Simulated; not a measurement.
# CdHg2Se3: the cost of one run

Program: an electronic-structure code. Level of theory: DFT PBE, scalar-relativistic, plane waves, PAW, unless a step names another level. These are calculated values, not measurements.

1 further run of the same task is left out (set aside as unsound or not needed).

## Step 1: The structure to begin with

It takes space group P6_3mc (No. 186, hexagonal). Conventional cell: a = 4.413 Å, b = 4.413 Å, c = 21.624 Å, α = 90.00°, β = 90.00°, γ = 120.00°. Around Cd (site symmetry 3m) lie 4 Se at 2.69 to 2.70 Å. Hg (site symmetry 3m) is surrounded by 4 Se at 2.71 to 2.72 Å. Around Hg (site symmetry 3m) lie 4 Se at 2.70 to 2.72 Å. Se (site symmetry 3m) is surrounded by 3 Cd at 2.69 Å and 1 Hg at 2.72 Å. Around Se (site symmetry 3m) lie 4 Hg at 2.71 to 2.72 Å. Se (site symmetry 3m) is surrounded by 1 Cd at 2.70 Å and 3 Hg at 2.70 Å.

Structure file:

```
Cd Hg Se
1.0
     4.41310    0.00000    0.00000
    -2.20655    3.82186    0.00000
     0.00000    0.00000   21.62378
Cd Hg Se
2 4 6
Cartesian
  2.2066 1.2740 14.4037
  0.0000 2.5479 3.5918
  2.2066 1.2740 0.0124
  2.2066 1.2740 7.1962
  0.0000 2.5479 10.8243
  0.0000 2.5479 18.0081
  2.2066 1.2740 2.7303
  2.2066 1.2740 9.9120
  2.2066 1.2740 17.1020
  0.0000 2.5479 6.2901
  0.0000 2.5479 13.5422
  0.0000 2.5479 20.7238
```

It is the end of an earlier relaxation with the same method, from a generated guess; it is a trial structure. At a tolerance of 0.05 Å it has space group P6_3mc (No. 186); it has 30.39 Å³/atom, an uncorrected energy of -0.35 eV/atom over the elements.

## Step 2: Static run: bands, density of states and charges

File input.yaml:

```yaml
crystal:
  lattice:
    - [4.4131039075, 2.89e-08, 0.0]
    - [-2.2065519788, 3.821860079, 0.0]
    - [0.0, 0.0, 21.623783]
  atoms:
    - { symbol: Cd, position: [0.6666666667, 0.3333333333, 0.666103] }
    - { symbol: Cd, position: [0.3333333333, 0.6666666667, 0.166103] }
    - { symbol: Hg, position: [0.6666666667, 0.3333333333, 0.000572] }
    - { symbol: Hg, position: [0.6666666667, 0.3333333333, 0.33279] }
    - { symbol: Hg, position: [0.3333333333, 0.6666666667, 0.500572] }
    - { symbol: Hg, position: [0.3333333333, 0.6666666667, 0.83279] }
    - { symbol: Se, position: [0.6666666667, 0.3333333333, 0.126264] }
    - { symbol: Se, position: [0.6666666667, 0.3333333333, 0.458382] }
    - { symbol: Se, position: [0.6666666667, 0.3333333333, 0.790888] }
    - { symbol: Se, position: [0.3333333333, 0.6666666667, 0.290888] }
    - { symbol: Se, position: [0.3333333333, 0.6666666667, 0.626264] }
    - { symbol: Se, position: [0.3333333333, 0.6666666667, 0.958382] }
basis:
  ecutwfc: 420
kpoints:
  mp_grid: { grid: [12, 12, 2] }
  band_path:
    path:
      - [[0.0, 0.0, 0.0], [0.5, 0.0, 0.0], [0.33333333, 0.33333333, 0.0], [0.0, 0.0, 0.0], [0.0, 0.0, 0.5], [0.5, 0.0, 0.5], [0.33333333, 0.33333333, 0.5], [0.0, 0.0, 0.5]]
      - [[0.5, 0.0, 0.5], [0.5, 0.0, 0.0]]
      - [[0.33333333, 0.33333333, 0.5], [0.33333333, 0.33333333, 0.0]]
    npoints: 10
hamiltonian:
  xc: pbe
scf:
  occupations: { method: gaussian, width: 0.1 }
  n_extra_bands: 30
output:
  forces: true
  stress: true
  eigenvalues: true
  populations: true
  dos: { projected: true, de: 0.02, nscf_kmesh: { grid: [15, 15, 3] } }
  bader: false
  write_density: true
  write_potential: true
  elf: true
  volumetric_format: npy
```

Started as:

```console
> dft run input.yaml --threads 4 --pin off --max-ram 8192MiB --backend cpu --events-out ev --progress --plain --runs-dir out
```

What time and memory should one allow on 4 threads of Arm Neoverse V2, shared host?

About 4.4 min, with a peak of 3.4 GiB.
